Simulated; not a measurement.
**AlGa2Sb3: one candidate of a structure search**

Where does this trial cell of AlGa2Sb3 go when cell and atoms are let free?

Method: DFT PBE, scalar-relativistic, plane waves, PAW.

## 1. The starting structure

The structure is tetragonal, space group I-4m2 (No. 119). Conventional cell: a = 4.070 Å, b = 4.070 Å, c = 17.267 Å, α = 90.00°, β = 90.00°, γ = 90.00°. Around Al (site symmetry -4m2) lie 4 Sb at 2.49 Å. Ga (site symmetry 2mm) is surrounded by 4 Sb at 2.49 Å. Sb (site symmetry -4m2) is surrounded by 4 Ga at 2.49 Å. Sb (site symmetry 2mm) has 2 Al at 2.49 Å and 2 Ga at 2.49 Å as nearest neighbours.

Coordinates:

```
Al Ga Sb
1.0
    -2.03494    2.03494    8.63351
     2.03494   -2.03494    8.63351
     2.03494    2.03494   -8.63351
Al Ga Sb
1 2 3
Direct
  0.75000 0.25000 0.50000
  0.41667 0.91667 0.50000
  0.08333 0.58333 0.50000
  0.00000 0.00000 0.00000
  0.66667 0.66667 0.00000
  0.33333 0.33333 0.00000
```

The start is an ordering of an alloy on its end members' structure types: elements ordered on the sites of the AlSb type, Al/Ga on Al (I-4m2, No. 119).

## 2. Probe: one point on a coarse mesh

The input, input.yaml:

```yaml
crystal:
  lattice:
    - [-2.03493894, 2.03493894, 8.63351474]
    - [2.03493894, -2.03493894, 8.63351474]
    - [2.03493894, 2.03493894, -8.63351474]
  atoms:
    - { symbol: Al, position: [0.75, 0.25, 0.5] }
    - { symbol: Ga, position: [0.41666667, 0.91666667, 0.5] }
    - { symbol: Ga, position: [0.08333333, 0.58333333, 0.5] }
    - { symbol: Sb, position: [0.0, 0.0, 0.0] }
    - { symbol: Sb, position: [0.66666667, 0.66666667, 0.0] }
    - { symbol: Sb, position: [0.33333333, 0.33333333, 0.0] }
basis:
  ecutwfc: 420
kpoints:
  mp_grid: { grid: [6, 6, 6] }
hamiltonian:
  xc: pbe
scf:
  occupations: { method: gaussian, width: 0.1 }
  lower_state_search: "off"
output:
  forces: true
  stress: true
  eigenvalues: true
```

Launch:

```console
$ dft run input.yaml --threads 1 --pin off --max-ram 2560MiB --backend cpu --events-out ev --progress --plain --runs-dir out
```

Output, cut to the lines that bear on the results:

```text
[...]
SCF converged after 7 iterations
Free energy (F): -27556.258654 eV
[...]
E sigma→0 (E₀):  -27556.258654 eV
Fermi energy:    10.102794 eV
[...]
--- Forces (eV/Å), atoms counted from 1 ---
  atom   1  Al    -0.00000000    -0.00000000    -0.00000000
  atom   2  Ga    -0.00000000    -0.00000000     0.05499599
  atom   3  Ga    -0.00000000     0.00000000    -0.05499599
  atom   4  Sb     0.00000000     0.00000000    -0.00000000
  atom   5  Sb     0.00000000     0.00000000    -0.06172570
  atom   6  Sb     0.00000000    -0.00000000     0.06172570
[...]
--- Stress (GPa, compression-positive) ---
       18.447572       0.000000       0.000000
        0.000000      18.447572      -0.000000
        0.000000       0.000000      18.142241
  P = ⅓ Tr σ = 18.3458 GPa (183.458 kbar)
--- Band table (eV; the first three rows and the last of 30) ---
[...]
```

It took 26 s on 1 thread of AMD EPYC (Zen 3), shared host; peak memory 0.46 GiB.

Read-out: pressure 18.3 GPa, largest force 0.06 eV/Å, gap on this mesh 0.69 eV. A guess like this is first relaxed loosely on the coarse mesh.

## 3. A loose first relaxation

Edit input.yaml of step 2 so:

```diff
@@ -25 +25,6 @@
   eigenvalues: true
+relax:
+  adjacent_minimum: "off"
+  f_tol: 0.04
+  max_steps: 70
+  cell: { stress_tol: 0.4 }
```

Launch:

```console
$ dft run input.yaml --threads 1 --pin off --max-ram 2560MiB --backend cpu --events-out ev --progress --plain --runs-dir out
```

Output:

```text
Warning: RAYON_NUM_THREADS=1 ignored (pool sized by the plan → 1); use --threads N
basis.fft_grid_basis auto: the FFT boxes are laid along the combinations [[1, 0, 1], [0, 1, 1], [0, 0, 1]] of the cell's own vectors, 4.070, 4.070 and 9.101 Å long. The dense box has 30×30×64 points. Along the cell's own vectors, as sized, it would have 64×64×64, 4.55 times as many. Of the 8 symmetry operations that the crystal satisfies within crystal.symmetry.tolerance (time reversal apart; of a slab, those that keep its plane) the dense box along the cell's own vectors carries 8, and the one as laid loses 6 of those. basis.fft_grid_basis: typed keeps the cell's own vectors: state it where this run's energies or levels are differenced outside the engine with another run's, or held beside a run that keeps those vectors.
Engine: dft, x86_64-unknown-linux-gnu
Pseudopotentials: kind: paw
Pseudopotential: Al, paw, valence charge 3, recommended cutoff 420 eV (normal), Al.paw
Pseudopotential: Ga, paw, valence charge 13, recommended cutoff 420 eV (normal), Ga.paw
Pseudopotential: Sb, paw, valence charge 15, recommended cutoff 420 eV (normal), Sb.paw
Functional definition: PBE
  parameter kappa = 0.804
  parameter beta = 0.06672455060314922
  exchange = pbe_x(kappa = kappa, mu = beta*pi^2/3)
  correlation = pbe_c(beta = beta)
Crystal: 6 atoms, lattice volume = 143.005 Å³
Basis set: ecut = 420 eV, 2793 PW (Γ), FFT grids on a1+a3, a2+a3, a3, exchange–correlation on 60×60×128 points (8 copies of the dense FFT grid, shifted against one another)
Bands: 45, of which v1, the nominal top of the filled ones, is band 37 counted from 1 (36 counted from 0)
Symmetry: 8 space group operations
Space group: I-4m2 (ITA 119), of the structure as read, at distance tolerance 5.2e-5 Å
k-points: 30 of 216 (time reversal used)
Non-local potential: Al, projectors of the file, l = 0: 2, l = 1: 2, l = 2: 1
Non-local potential: Ga, projectors of the file, l = 0: 2, l = 1: 2, l = 2: 3, l = 3: 1
Non-local potential: Sb, projectors of the file, l = 0: 2, l = 1: 2, l = 2: 2, l = 3: 2
PAW form: soft (Blöchl's): semilocal exchange-correlation on the pseudo side does not see the compensation charge
PAW one-centre angular grid: Al, 110 points (default); XC on 64 Gauss nodes
PAW one-centre angular grid: Ga, 590 points (default); XC on 64 Gauss nodes
PAW one-centre angular grid: Sb, 590 points (default); XC on 64 Gauss nodes
Initial density: superposition of atomic densities (neutral atoms: chi_scale 0, normalization atom), corrected by the library's trained network
Initial wavefunctions: pseudopotential atomic-orbital guess
Functional: x = pbe(κ = 0.804, μ = 0.2195149727645171), c = pbe(β = 0.06672455060314922)
SCF iter   1: F=—  HF=-27556.264769 eV  |F-HF|=—  |Δ(HF+E_count)|=         —  Δρ=1.23e-3  dr2=2.45e-3  ethr=1.77e-3  ⟨swp⟩=8.3  Hψ=5663  notcnv=0
preconditioner: auto → Resta (q_TF=auto, 2.445 Å⁻¹)  ε∞=3.4  [insulator: Δε(μ)=0.686 eV  Ē_g=13.273 eV  σ=0.100 eV  W_gap=1.00  n_scr=42 (ndim 8)  ℏωp=20.6 eV  f_vac=0.021  D(μ)=0.00/eV (n_scr^D=0)  ε∞_Penn≈3.4]
SCF iter   2: F=—  HF=-27556.258697 eV  |F-HF|=—  |Δ(HF+E_count)|=   6.07e-3  Δρ=8.62e-4  dr2=1.33e-3  ethr=3.31e-6  ⟨swp⟩=2.0  Hψ=2700  notcnv=0
SCF iter   3: F=—  HF=-27556.258514 eV  |F-HF|=—  |Δ(HF+E_count)|=   1.83e-4  Δρ=4.20e-4  dr2=4.04e-4  ethr=1.80e-6  ⟨swp⟩=2.7  Hψ=2443  notcnv=0
SCF iter   4: F=—  HF=-27556.258665 eV  |F-HF|=—  |Δ(HF+E_count)|=   1.51e-4  Δρ=2.17e-4  dr2=6.67e-5  ethr=5.47e-7  ⟨swp⟩=2.0  Hψ=2395  notcnv=0
SCF iter   5: F=—  HF=-27556.258647 eV  |F-HF|=—  |Δ(HF+E_count)|=   1.79e-5  Δρ=1.18e-4  dr2=1.79e-5  ethr=9.01e-8  ⟨swp⟩=2.0  Hψ=2390  notcnv=0
SCF iter   6: F=—  HF=-27556.258653 eV  |F-HF|=—  |Δ(HF+E_count)|=   5.66e-6  Δρ=1.76e-5  dr2=6.72e-7  ethr=2.42e-8  ⟨swp⟩=2.0  Hψ=2392  notcnv=0
SCF iter   7: F=-27556.258654 eV  HF=-27556.258654 eV  |F-HF|=5.25e-8  |Δ(HF+E_count)|=   1.01e-6  Δρ=6.34e-6  dr2=9.35e-8  ethr=1.35e-10  ⟨swp⟩=8.3  Hψ=6289  notcnv=0
SCF 1 converged in 7 iterations: F = -27556.258654 eV  dr2 = 9.35e-8
relax step   1: F+E_penalty+E_count = -27556.25865358 eV  Δ(F+E_penalty+E_count) = +0.000e0 eV  max|allowed force component| = 6.172e-2 eV/Å  Δτ_max = 0.0000 Å  P = +18.346 GPa  Ω = 143.005 Å³  (7 SCF iters, dr2 threshold 1.00e-7 eV, accepted)
Crystal: 6 atoms, lattice volume = 164.463 Å³
Basis set: ecut = 420 eV, 3183 PW (Γ), FFT grids on a1+a3, a2+a3, a3, exchange–correlation on 60×60×128 points (8 copies of the dense FFT grid, shifted against one another)
Initial density: handed on by an earlier stage of this run
Initial wavefunctions: those handed on with the density
iter 1 solved again at ethr=8.37e-5 eV; its pass at ethr=3.10e-3 eV (dr2=6.19e-2 eV) is discarded
SCF iter   1: F=—  HF=-27557.731017 eV  |F-HF|=—  |Δ(HF+E_count)|=         —  Δρ=5.23e-3  dr2=6.19e-2  ethr=8.37e-5  ⟨swp⟩=1.0  Hψ=8045  notcnv=0
preconditioner: auto → Resta (q_TF=auto, 2.388 Å⁻¹)  ε∞=3.3  [insulator: Δε(μ)=0.703 eV  Ē_g=12.711 eV  σ=0.100 eV  W_gap=1.00  n_scr=42 (ndim 8)  ℏωp=19.2 eV  f_vac=0.075  D(μ)=0.00/eV (n_scr^D=0)  ε∞_Penn≈3.3]
SCF iter   2: F=—  HF=-27557.729080 eV  |F-HF|=—  |Δ(HF+E_count)|=   1.94e-3  Δρ=3.13e-3  dr2=2.20e-2  ethr=8.36e-5  ⟨swp⟩=1.6  Hψ=1393  notcnv=0
SCF iter   3: F=—  HF=-27557.733807 eV  |F-HF|=—  |Δ(HF+E_count)|=   4.73e-3  Δρ=7.85e-4  dr2=2.86e-3  ethr=2.98e-5  ⟨swp⟩=2.0  Hψ=1709  notcnv=0
SCF iter   4: F=—  HF=-27557.734824 eV  |F-HF|=—  |Δ(HF+E_count)|=   1.02e-3  Δρ=2.76e-4  dr2=1.96e-4  ethr=3.87e-6  ⟨swp⟩=2.2  Hψ=1869  notcnv=0
SCF iter   5: F=—  HF=-27557.735183 eV  |F-HF|=—  |Δ(HF+E_count)|=   3.58e-4  Δρ=1.63e-4  dr2=3.60e-5  ethr=2.65e-7  ⟨swp⟩=2.2  Hψ=2124  notcnv=0
SCF iter   6: F=—  HF=-27557.735170 eV  |F-HF|=—  |Δ(HF+E_count)|=   1.23e-5  Δρ=5.99e-5  dr2=4.91e-6  ethr=4.86e-8  ⟨swp⟩=3.0  Hψ=2142  notcnv=0
SCF iter   7: F=-27557.735182 eV  HF=-27557.735181 eV  |F-HF|=7.83e-7  |Δ(HF+E_count)|=   1.08e-5  Δρ=1.46e-5  dr2=2.83e-7  ethr=8.11e-10  ⟨swp⟩=7.1  Hψ=7414  notcnv=0
SCF 2 converged in 7 iterations: F = -27557.735182 eV  dr2 = 2.83e-7
relax step   2: F+E_penalty+E_count = -27557.73518192 eV  Δ(F+E_penalty+E_count) = -1.477e0 eV  max|allowed force component| = 8.657e-3 eV/Å  Δτ_max = 0.0055 Å  P = +5.248 GPa  Ω = 164.463 Å³  energy of the carried Pulay correction = -5.594e-3 eV  (7 SCF iters, dr2 threshold 6.00e-7 eV, accepted)
Crystal: 6 atoms, lattice volume = 174.965 Å³
Basis set: ecut = 420 eV, 3407 PW (Γ), FFT grids on a1+a3, a2+a3, a3, exchange–correlation on 60×60×128 points (8 copies of the dense FFT grid, shifted against one another)
iter 1 solved again at ethr=1.39e-5 eV; its pass at ethr=3.10e-3 eV (dr2=1.03e-2 eV) is discarded
SCF iter   1: F=—  HF=-27557.943534 eV  |F-HF|=—  |Δ(HF+E_count)|=         —  Δρ=2.05e-3  dr2=1.01e-2  ethr=1.39e-5  ⟨swp⟩=2.0  Hψ=7850  notcnv=0
preconditioner: auto → Resta (q_TF=auto, 2.364 Å⁻¹)  ε∞=3.2  [insulator: Δε(μ)=0.354 eV  Ē_g=12.468 eV  σ=0.100 eV  W_gap=0.99  n_scr=42 (ndim 8)  ℏωp=18.6 eV  f_vac=0.069  D(μ)=0.01/eV (n_scr^D=0)  ε∞_Penn≈3.2]
SCF iter   2: F=—  HF=-27557.943169 eV  |F-HF|=—  |Δ(HF+E_count)|=   3.65e-4  Δρ=1.26e-3  dr2=3.94e-3  ethr=1.36e-5  ⟨swp⟩=1.1  Hψ=1355  notcnv=0
SCF iter   3: F=—  HF=-27557.943801 eV  |F-HF|=—  |Δ(HF+E_count)|=   6.31e-4  Δρ=2.45e-4  dr2=2.53e-4  ethr=5.33e-6  ⟨swp⟩=2.0  Hψ=1710  notcnv=0
SCF iter   4: F=—  HF=-27557.943933 eV  |F-HF|=—  |Δ(HF+E_count)|=   1.32e-4  Δρ=1.14e-4  dr2=3.03e-5  ethr=3.42e-7  ⟨swp⟩=2.0  Hψ=2011  notcnv=0
SCF iter   5: F=—  HF=-27557.943992 eV  |F-HF|=—  |Δ(HF+E_count)|=   5.93e-5  Δρ=5.39e-5  dr2=5.08e-6  ethr=4.09e-8  ⟨swp⟩=2.0  Hψ=2011  notcnv=0
SCF iter   6: F=—  HF=-27557.943994 eV  |F-HF|=—  |Δ(HF+E_count)|=   1.41e-6  Δρ=1.98e-5  dr2=9.98e-7  ethr=6.86e-9  ⟨swp⟩=3.0  Hψ=2233  notcnv=0
SCF iter   7: F=-27557.943995 eV  HF=-27557.943995 eV  |F-HF|=1.30e-7  |Δ(HF+E_count)|=   9.31e-7  Δρ=5.05e-6  dr2=4.08e-8  ethr=8.11e-10  ⟨swp⟩=8.2  Hψ=6577  notcnv=0
SCF 3 converged in 7 iterations: F = -27557.943995 eV  dr2 = 4.08e-8
relax step   3: F+E_penalty+E_count = -27557.94399490 eV  Δ(F+E_penalty+E_count) = -2.088e-1 eV  max|allowed force component| = 6.834e-3 eV/Å  Δτ_max = 0.0020 Å  P = +1.389 GPa  Ω = 174.965 Å³  energy of the carried Pulay correction = -8.058e-3 eV  (7 SCF iters, dr2 threshold 6.00e-7 eV, accepted)
Crystal: 6 atoms, lattice volume = 179.083 Å³
Basis set: ecut = 420 eV, 3543 PW (Γ), FFT grids on a1+a3, a2+a3, a3, exchange–correlation on 60×60×128 points (8 copies of the dense FFT grid, shifted against one another)
iter 1 solved again at ethr=1.84e-6 eV; its pass at ethr=3.10e-3 eV (dr2=1.36e-3 eV) is discarded
SCF iter   1: F=—  HF=-27557.962813 eV  |F-HF|=—  |Δ(HF+E_count)|=         —  Δρ=7.46e-4  dr2=1.32e-3  ethr=1.84e-6  ⟨swp⟩=2.3  Hψ=7632  notcnv=0
preconditioner: auto → Resta (q_TF=auto, 2.355 Å⁻¹)  ε∞=3.2  [insulator: Δε(μ)=0.205 eV  Ē_g=12.389 eV  σ=0.100 eV  W_gap=0.84  n_scr=42 (ndim 8)  ℏωp=18.4 eV  f_vac=0.066  D(μ)=0.06/eV (n_scr^D=0)  ε∞_Penn≈3.2]
SCF iter   2: F=—  HF=-27557.962754 eV  |F-HF|=—  |Δ(HF+E_count)|=   5.90e-5  Δρ=4.60e-4  dr2=5.28e-4  ethr=1.79e-6  ⟨swp⟩=1.0  Hψ=1352  notcnv=0
SCF iter   3: F=—  HF=-27557.962802 eV  |F-HF|=—  |Δ(HF+E_count)|=   4.89e-5  Δρ=9.18e-5  dr2=2.89e-5  ethr=7.13e-7  ⟨swp⟩=2.0  Hψ=1710  notcnv=0
SCF iter   4: F=—  HF=-27557.962820 eV  |F-HF|=—  |Δ(HF+E_count)|=   1.73e-5  Δρ=5.03e-5  dr2=4.69e-6  ethr=3.91e-8  ⟨swp⟩=2.0  Hψ=2011  notcnv=0
SCF iter   5: F=—  HF=-27557.962827 eV  |F-HF|=—  |Δ(HF+E_count)|=   7.14e-6  Δρ=2.54e-5  dr2=1.67e-6  ethr=6.33e-9  ⟨swp⟩=2.0  Hψ=2011  notcnv=0
SCF iter   6: F=-27557.962828 eV  HF=-27557.962828 eV  |F-HF|=1.89e-7  |Δ(HF+E_count)|=   7.89e-7  Δρ=7.09e-6  dr2=1.78e-7  ethr=8.11e-10  ⟨swp⟩=8.1  Hψ=6679  notcnv=0
SCF 4 converged in 6 iterations: F = -27557.962828 eV  dr2 = 1.78e-7
relax step   4: F+E_penalty+E_count = -27557.96282786 eV  Δ(F+E_penalty+E_count) = -1.883e-2 eV  max|allowed force component| = 1.285e-3 eV/Å  Δτ_max = 0.0013 Å  P = +0.172 GPa  Ω = 179.083 Å³  energy of the carried Pulay correction = -8.981e-3 eV  (6 SCF iters, dr2 threshold 6.00e-7 eV, accepted)
Basis set: ecut = 420 eV, 3543 PW (Γ), FFT grids on a1+a3, a2+a3, a3, exchange–correlation on 60×60×144 points (8 copies of the dense FFT grid, shifted against one another)
Initial wavefunctions: pseudopotential atomic-orbital guess (no wavefunctions were taken with the density)
iter 1 solved again at ethr=6.04e-7 eV; its pass at ethr=3.10e-3 eV (dr2=4.47e-4 eV) is discarded
SCF iter   1: F=—  HF=-27557.932033 eV  |F-HF|=—  |Δ(HF+E_count)|=         —  Δρ=1.34e-3  dr2=1.17e-4  ethr=6.04e-7  ⟨swp⟩=3.5  Hψ=8817  notcnv=0
preconditioner: auto → Resta (q_TF=auto, 2.355 Å⁻¹)  ε∞=3.2  [insulator: Δε(μ)=0.205 eV  Ē_g=12.397 eV  σ=0.100 eV  W_gap=0.84  n_scr=42 (ndim 8)  ℏωp=18.4 eV  f_vac=0.061  D(μ)=0.06/eV (n_scr^D=0)  ε∞_Penn≈3.2]
SCF iter   2: F=—  HF=-27557.966464 eV  |F-HF|=—  |Δ(HF+E_count)|=   3.44e-2  Δρ=6.76e-4  dr2=2.38e-5  ethr=1.58e-7  ⟨swp⟩=2.2  Hψ=2019  notcnv=0
SCF iter   3: F=—  HF=-27557.977306 eV  |F-HF|=—  |Δ(HF+E_count)|=   1.08e-2  Δρ=2.33e-4  dr2=4.65e-6  ethr=3.22e-8  ⟨swp⟩=2.0  Hψ=2011  notcnv=0
SCF iter   4: F=—  HF=-27557.978735 eV  |F-HF|=—  |Δ(HF+E_count)|=   1.43e-3  Δρ=3.99e-5  dr2=9.90e-7  ethr=6.29e-9  ⟨swp⟩=2.0  Hψ=2011  notcnv=0
SCF iter   5: F=—  HF=-27557.978768 eV  |F-HF|=—  |Δ(HF+E_count)|=   3.28e-5  Δρ=7.89e-6  dr2=2.54e-7  ethr=1.34e-9  ⟨swp⟩=2.0  Hψ=2011  notcnv=0
SCF iter   6: F=—  HF=-27557.978769 eV  |F-HF|=—  |Δ(HF+E_count)|=   6.96e-7  Δρ=2.90e-6  dr2=3.47e-8  ethr=3.44e-10  ⟨swp⟩=2.7  Hψ=1937  notcnv=0
SCF iter   7: F=-27557.978769 eV  HF=-27557.978769 eV  |F-HF|=6.83e-9  |Δ(HF+E_count)|=   5.01e-8  Δρ=8.90e-7  dr2=2.63e-9  ethr=5.19e-12  ⟨swp⟩=4.1  Hψ=5272  notcnv=0
SCF 5 converged in 7 iterations: F = -27557.978769 eV  dr2 = 2.63e-9
relax step   5: F+E_penalty+E_count = -27557.97876858 eV  Δ(F+E_penalty+E_count) = -1.594e-2 eV  max|allowed force component| = 4.472e-4 eV/Å  Δτ_max = 0.0000 Å  P = +0.313 GPa  Ω = 179.083 Å³  stress off target by 3.23e-1 GPa  SCF on the basis re-selected at this cell (its energy is not comparable with the rows above)  (7 SCF iters)
basis re-selected at this cell: Δ(F+E_penalty+E_count) = -1.594e-2 eV, ΔP = +0.141 GPa vs the last step (what re-selecting the basis moved, of the pressure what is left beyond the Pulay correction that the steps carried, after the strain that the cell walked since its last selection, with what the two solves' SCF thresholds leave and, on support functions, any second-order correction that the steps lacked; it is no measure of the basis error at this ecutwfc). The dense FFT grid was sized anew with the basis: this SCF ran on 30×30×72 points, the steps before it on 30×30×64, so part of this shift can come from that change (see relax.cell in the input reference). This SCF's stress stands 3.23e-1 GPa from its target on what of the cell is left free (relax.cell.stress_tol is 4.00e-1 GPa) and its largest allowed force component is 4.47e-4 eV/Å (relax.f_tol is 4.00e-2 eV/Å): within both
SCF converged after 7 iterations
Free energy (F): -27557.978769 eV
Harris-Foulkes:  -27557.978769 eV  (|F-HF|=6.83e-9)
Internal energy: -27557.978468 eV  (E = F + TS)
E sigma→0 (E₀):  -27557.978618 eV
Entropy (-TS):   -0.000301 eV (-0.050 meV/atom)
Fermi energy:    6.865867 eV
--- Per-component energies (eV) ---
  E_band       = -763.612955
  E_kinetic    = 873.352407
  E_local      = -10412.042130  (includes V_loc(G=0)·N_el)
  E_nonlocal   = 1948.416111
  E_hartree    = 4786.551345
  E_xc         = -590.913711
  E_vxc        = -430.652772  (∫ρ·V_xc dr)
  E_paw        = -18174.430737  (= ΣΔE_a)
  E_vpaw       = -2315.789896  (= ΣTr[D̂ρ^β])
  E_aug_tail   = -0.000252  (compensation charges beyond the density's cutoff)
  E_ewald      = -5988.911499
  E_smearing   = -0.000301  (= −TS)
  E_closure    = 0.000000  (closes the sum)
  Σ components = -27557.978769   (vs F -27557.978769, Δ=0.00e0)
--- Forces (eV/Å), atoms counted from 1 ---
  atom   1  Al    -0.00000000     0.00000000     0.00000000
  atom   2  Ga    -0.00000000    -0.00000000    -0.00003937
  atom   3  Ga    -0.00000000    -0.00000000     0.00003937
  atom   4  Sb     0.00000000    -0.00000000     0.00000000
  atom   5  Sb     0.00000000    -0.00000000     0.00044720
  atom   6  Sb     0.00000000    -0.00000000    -0.00044720
  max |Σ_I F_I| component: 6.94e-18 eV/Å
--- Stress (GPa, compression-positive) ---
        0.322730       0.000000       0.000000
        0.000000       0.322730       0.000000
       -0.000000       0.000000       0.292803
  P = ⅓ Tr σ = 0.3128 GPa (3.128 kbar)
--- Band table (eV; the first three rows and the last of 30) ---
  k-point 0: bands = ["-21.8402", "-21.8384", "-21.8384", "-21.8261", "-21.8213", "-21.7435", "-21.7435", "-21.7420", "-21.7412", "-21.7233", "-21.7233", "-21.7150", "-21.7138", "-21.7135", "-21.7131", "-8.1170", "-8.0964", "-8.0830", "-8.0830", "-8.0717", "-8.0717", "-8.0536", "-8.0483", "-8.0426", "-8.0412", "-4.2453", "-2.9945", "-2.8408", "1.6151", "2.1243", "4.7584", "4.7584", "4.8204", "4.8204", "6.7396", "6.7396", "6.7454", "6.9491", "7.7570", "8.0946", "8.9110", "8.9884", "9.6351", "9.6409", "9.6409"]
  k-point 1: bands = ["-21.8389", "-21.8387", "-21.8384", "-21.8256", "-21.8217", "-21.7441", "-21.7434", "-21.7406", "-21.7400", "-21.7242", "-21.7231", "-21.7152", "-21.7143", "-21.7125", "-21.7123", "-8.1144", "-8.0937", "-8.0896", "-8.0799", "-8.0739", "-8.0731", "-8.0509", "-8.0476", "-8.0439", "-8.0430", "-3.8971", "-2.7810", "-2.6437", "1.2301", "1.7234", "3.9294", "3.9594", "4.2719", "4.9446", "4.9844", "5.8421", "5.8523", "8.5241", "9.2539", "9.3706", "9.7758", "9.8962", "10.0881", "10.8691", "10.9647"]
  k-point 2: bands = ["-21.8393", "-21.8393", "-21.8356", "-21.8245", "-21.8225", "-21.7454", "-21.7432", "-21.7379", "-21.7377", "-21.7260", "-21.7225", "-21.7158", "-21.7155", "-21.7107", "-21.7106", "-8.1189", "-8.0977", "-8.0932", "-8.0716", "-8.0704", "-8.0702", "-8.0492", "-8.0491", "-8.0455", "-8.0452", "-2.9400", "-2.3175", "-2.2433", "0.5936", "1.0228", "2.0287", "3.3348", "3.3422", "4.8092", "4.8139", "5.0292", "5.0581", "7.8626", "8.4034", "8.6000", "9.0082", "11.7509", "12.0841", "12.6187", "12.6200"]
  k-point 29: bands = ["-21.8402", "-21.8384", "-21.8384", "-21.8261", "-21.8213", "-21.7435", "-21.7435", "-21.7419", "-21.7412", "-21.7233", "-21.7233", "-21.7150", "-21.7138", "-21.7135", "-21.7130", "-8.1168", "-8.0968", "-8.0830", "-8.0830", "-8.0716", "-8.0716", "-8.0538", "-8.0481", "-8.0426", "-8.0412", "-3.9862", "-3.7860", "-2.0712", "0.5298", "3.9909", "4.4067", "4.4067", "4.5208", "5.7721", "5.7721", "5.8939", "5.8939", "7.8144", "7.9980", "8.3987", "8.7813", "9.4530", "9.5776", "10.9002", "10.9002"]
--- Relaxed structure (4 steps of the walk, 4 accepted, 1 SCFs on fresh bases) ---
  F+E_penalty+E_count = -27557.97876858 eV   max|allowed force component| = 4.472e-4 eV/Å   (the final SCF, on the basis selected at the relaxed cell)
  cell:  # Å, volume = 179.0830 Å³
    - [-2.1965748635773514, 2.1965748635773514, 9.279022577533691]
    - [2.1965748635773514, -2.1965748635773514, 9.279022577533691]
    - [2.1965748635773514, 2.1965748635773514, -9.279022577533691]
  atoms:
    - { symbol: Al, position: [0.75, 0.25, 0.5] }
    - { symbol: Ga, position: [0.4169110779461799, 0.9169110779461799, 0.5] }
    - { symbol: Ga, position: [0.08308892205382014, 0.5830889220538201, 0.5] }
    - { symbol: Sb, position: [8.372041631838029e-21, 8.372041631838159e-21, 1.3660405165889378e-34] }
    - { symbol: Sb, position: [0.6665445704033303, 0.6665445704033303, -1.4267664248820198e-34] }
    - { symbol: Sb, position: [0.3334554295966698, 0.3334554295966698, 3.835184848530716e-35] }
```

Run time: 2.4 min. Hardware: 1 thread of AMD EPYC (Zen 3), shared host; peak memory 0.53 GiB.

The steps of the relaxation:

```
step  energy from step 1 (eV/cell)  largest force component (eV/Å)  pressure (GPa)  volume (Å³)
   1                        0.0000                          0.0617           18.35       143.00
   2                       -1.4765                          0.0087            5.25       164.46
   3                       -1.6853                          0.0068            1.39       174.97
   4                       -1.7042                          0.0013            0.17       179.08
   5                       -1.7201                          0.0004            0.31       179.08
```

Step 1 is the start. Step 5 repeats the geometry before it on a plane-wave basis chosen anew for that cell, so its energy need not be comparable with the rows above.

Lengths and angles in the start's conventional setting:

|  | before | after | change |
| --- | --- | --- | --- |
| a (Å) | 4.070 | 4.393 | +7.9 % |
| b (Å) | 4.070 | 4.393 | +7.9 % |
| c (Å) | 17.267 | 18.558 | +7.5 % |
| volume (Å³/atom) | 23.83 | 29.85 | +25.2 % |
| shortest distance (Å) | 2.492 | 2.684 | +7.7 % |
| space group (0.01 Å) | I-4m2 | I-4m2 | same |

The run keeps the 8 symmetry operations of the start, so it could not have lowered the symmetry.

(Continued in part 2 of 2.)
